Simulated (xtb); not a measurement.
**C3H4Cl2F2Si2 (SMILES C[SiH](Cl)C#C[Si](F)(F)Cl) at GFN2-xTB**

Wanted: a geometry optimisation of C3H4Cl2F2Si2. 

The calculation is run with xtb 6.7.1 later snapshot.

8 further runs of the same task are left out: 8 set aside as unsound or not needed.

## (1) Starting point

C3H4Cl2F2Si2: 13 atoms, total charge 0, spin state singlet. SMILES: `C[SiH](Cl)C#C[Si](F)(F)Cl`. The shape is that of a PBE0-D4/def2-TZVP optimisation. The run starts from this shape.

Bond lengths: C1–Si2 1.850 Å, Si2–Cl3 2.051 Å, Si2–C4 1.833 Å, C4–C5 1.213 Å, C5–Si6 1.798 Å, Si6–F7 1.574 Å, Si6–F8 1.573 Å, Si6–Cl9 2.013 Å, C1–H10 1.092 Å, C1–H11 1.093 Å, C1–H12 1.092 Å, Si2–H13 1.479 Å. Some angles: C1–Si2–Cl3 110.5°, C1–Si2–C4 110.0°, Cl3–Si2–C4 107.5°, Si2–C4–C5 178.8°, C4–C5–Si6 178.8°, C5–Si6–F7 109.8°, C5–Si6–F8 110.2°, C5–Si6–Cl9 111.4°, F7–Si6–F8 107.4°, F7–Si6–Cl9 108.9°.

## (2) A structure relaxation at GFN2-xTB

.CHRG reads:

```
0
```

.UHF reads:

```
0
```

coord reads:

```
$coord
      3.674005531497     -1.452632472000     -3.023561799401  c
      1.869317082480      1.469073089284     -2.366126080644  si
     -0.170642269054      2.532610952223     -5.485496994564  cl
     -0.382291595012      0.913871553869      0.208058846321  c
     -1.842671944123      0.515517286798      1.928465510181  c
     -4.048171304173     -0.113761512702      4.434431324047  si
     -2.615003011257     -1.256100955039      6.777880691195  f
     -5.337531439005      2.413747178984      5.323358493071  f
     -6.745944319689     -2.556043556169      3.326673869791  cl
      5.006451421971     -1.139126907924     -4.567657015833  h
      4.731685243450     -2.023896679474     -1.343973219834  h
      2.400141150887     -2.986712139971     -3.552118196459  h
      3.499016892357      3.617691692984     -1.631778508614  h
$end
```

On the command line:

```
$ xtb coord -o vtight -P 1 > xtb.out
```

Standard output:

```text
* xtb version 6.7.1
[...]
          :  # basis functions                  64          :
[...]
          :  # electrons                        52          :
[...]
          :  Hamiltonian                  GFN2-xTB          :
[...]
          :  net charge                          0          :
          :  unpaired electrons                  0          :
[...]
   *** convergence criteria satisfied after 15 iterations ***
[...]
   *** GEOMETRY OPTIMIZATION CONVERGED AFTER 22 ITERATIONS ***
[...]
   *** convergence criteria satisfied after 3 iterations ***
[...]
         ::                     SUMMARY                     ::
         :::::::::::::::::::::::::::::::::::::::::::::::::::::
         :: total energy             -30.624738943399 Eh    ::
         :: gradient norm              0.000079674925 Eh/a0 ::
         :: HOMO-LUMO gap              4.370046796829 eV    ::
         ::.................................................::
         :: SCC energy               -30.878983990676 Eh    ::
         :: -> isotropic ES            0.065925724462 Eh    ::
         :: -> anisotropic ES         -0.002739411867 Eh    ::
         :: -> anisotropic XC          0.005650101583 Eh    ::
         :: -> dispersion             -0.011433070744 Eh    ::
         :: repulsion energy           0.254245047276 Eh    ::
         :: add. restraining           0.000000000000 Eh    ::
         :: total charge               0.000000000000 e     ::
         :::::::::::::::::::::::::::::::::::::::::::::::::::::
[...]
        26        2.0000           -0.4242601             -11.5447 (HOMO)
        27                         -0.2636639              -7.1747 (LUMO)
[...]
     #   Z          covCN         q      C6AA      α(0)
     1   6          3.650    -0.200    24.812     7.155
     2  14          3.479     0.517   101.056    19.505
     3  17          0.804    -0.241   106.668    15.799
     4   6          1.862    -0.095    33.757     9.385
     5   6          1.864    -0.085    33.484     9.347
     6  14          3.099     0.652   151.806    26.554
     7   9          0.705    -0.238    11.641     4.029
     8   9          0.705    -0.236    11.623     4.026
     9  17          0.805    -0.164   104.184    15.614
    10   1          0.925     0.044     2.399     2.422
    11   1          0.925     0.041     2.442     2.444
    12   1          0.925     0.051     2.308     2.376
    13   1          0.919    -0.047     4.009     3.132
[...]
     #   Z sym  total        # sym  WBO       # sym  WBO       # sym  WBO
 ---------------------------------------------------------------------------
     1   6      3.984 --    11      0.989    10      0.984    12      0.979
                             2      0.912
     2  14      3.855 --     3      1.087     1      0.912     4      0.893
                            13      0.875
     3  17      1.214 --     2      1.087
     4   6      3.935 --     5      2.851     2      0.893
     5   6      3.973 --     4      2.851     6      0.926
     6  14      4.338 --     9      1.149     8      1.096     7      1.093
                             5      0.926
     7   9      1.226 --     6      1.093
     8   9      1.229 --     6      1.096
     9  17      1.305 --     6      1.149
    10   1      0.998 --     1      0.984
[...]
molecular dipole:
                 x           y           z       tot (Debye)
 q only:        1.159      -0.078      -0.464
   full:        0.881      -0.324      -0.644       2.895
molecular quadrupole (traceless):
[...]
          | TOTAL ENERGY              -30.624738943399 Eh   |
          | GRADIENT NORM               0.000079674925 Eh/α |
          | HOMO-LUMO GAP               4.370046796829 eV   |
           -------------------------------------------------
[...]
```

Standard error:

```text
normal termination of xtb
```

Wall time 0.28 s (1 thread of Arm Neoverse V1, shared host).

Steps, from the record of the run:

| step | energy from the first frame kept (eV) |
| --- | --- |
| 0 | 0.0000 |
| 1 | -0.0892 |
| 2 | -0.1084 |
| 3 | -0.1128 |
| 4 | -0.1149 |
| 5 | -0.1159 |
| 6 | -0.1162 |
| 7 | -0.1164 |
| 8 | -0.1164 |
| 9 | -0.1164 |
| 10 | -0.1164 |
| 11 | -0.1165 |
| 12 | -0.1165 |
| 13 | -0.1165 |
| 14 | -0.1165 |
| 15 | -0.1165 |
| 16 | -0.1165 |
| 17 | -0.1165 |
| 18 | -0.1165 |
| 19 | -0.1165 |
| 20 | -0.1165 |
| 21 | -0.1165 |

After the run. Bond lengths: C1–Si2 1.897 Å, Si2–Cl3 2.023 Å, Si2–C4 1.861 Å, C4–C5 1.210 Å, C5–Si6 1.836 Å, Si6–F7 1.598 Å, Si6–F8 1.597 Å, Si6–Cl9 1.983 Å, C1–H10 1.087 Å, C1–H11 1.086 Å, C1–H12 1.087 Å, Si2–H13 1.462 Å. Some angles: C1–Si2–Cl3 110.4°, C1–Si2–C4 107.9°, Cl3–Si2–C4 107.2°, Si2–C4–C5 179.5°, C4–C5–Si6 179.3°, C5–Si6–F7 109.4°, C5–Si6–F8 109.8°, C5–Si6–Cl9 114.9°, F7–Si6–F8 101.3°, F7–Si6–Cl9 110.3°.

## (3) What came out

Level: GFN2-xTB.

| quantity | value |
| --- | --- |
| total energy at the end | -30.62474 Eh |
| dipole moment | 2.90 D |
| HOMO energy | -11.54 eV |
| LUMO energy | -7.17 eV |
| HOMO–LUMO gap | 4.37 eV |
| dispersion energy | -30.02 kJ/mol |
| mean polarisability (D4 model) | 121.8 bohr³ |

**Reading.** At the final geometry: Bond lengths: C1–Si2 1.897 Å, Si2–Cl3 2.023 Å, Si2–C4 1.861 Å, C4–C5 1.210 Å, C5–Si6 1.836 Å, Si6–F7 1.598 Å, Si6–F8 1.597 Å, Si6–Cl9 1.983 Å, C1–H10 1.087 Å, C1–H11 1.086 Å, C1–H12 1.087 Å, Si2–H13 1.462 Å. Some angles: C1–Si2–Cl3 110.4°, C1–Si2–C4 107.9°, Cl3–Si2–C4 107.2°, Si2–C4–C5 179.5°, C4–C5–Si6 179.3°, C5–Si6–F7 109.4°, C5–Si6–F8 109.8°, C5–Si6–Cl9 114.9°, F7–Si6–F8 101.3°, F7–Si6–Cl9 110.3°. The optimisation took 22 steps and changed the energy by -0.117 eV. Mulliken charges run from -0.24 on Cl3 to +0.65 on Si6.
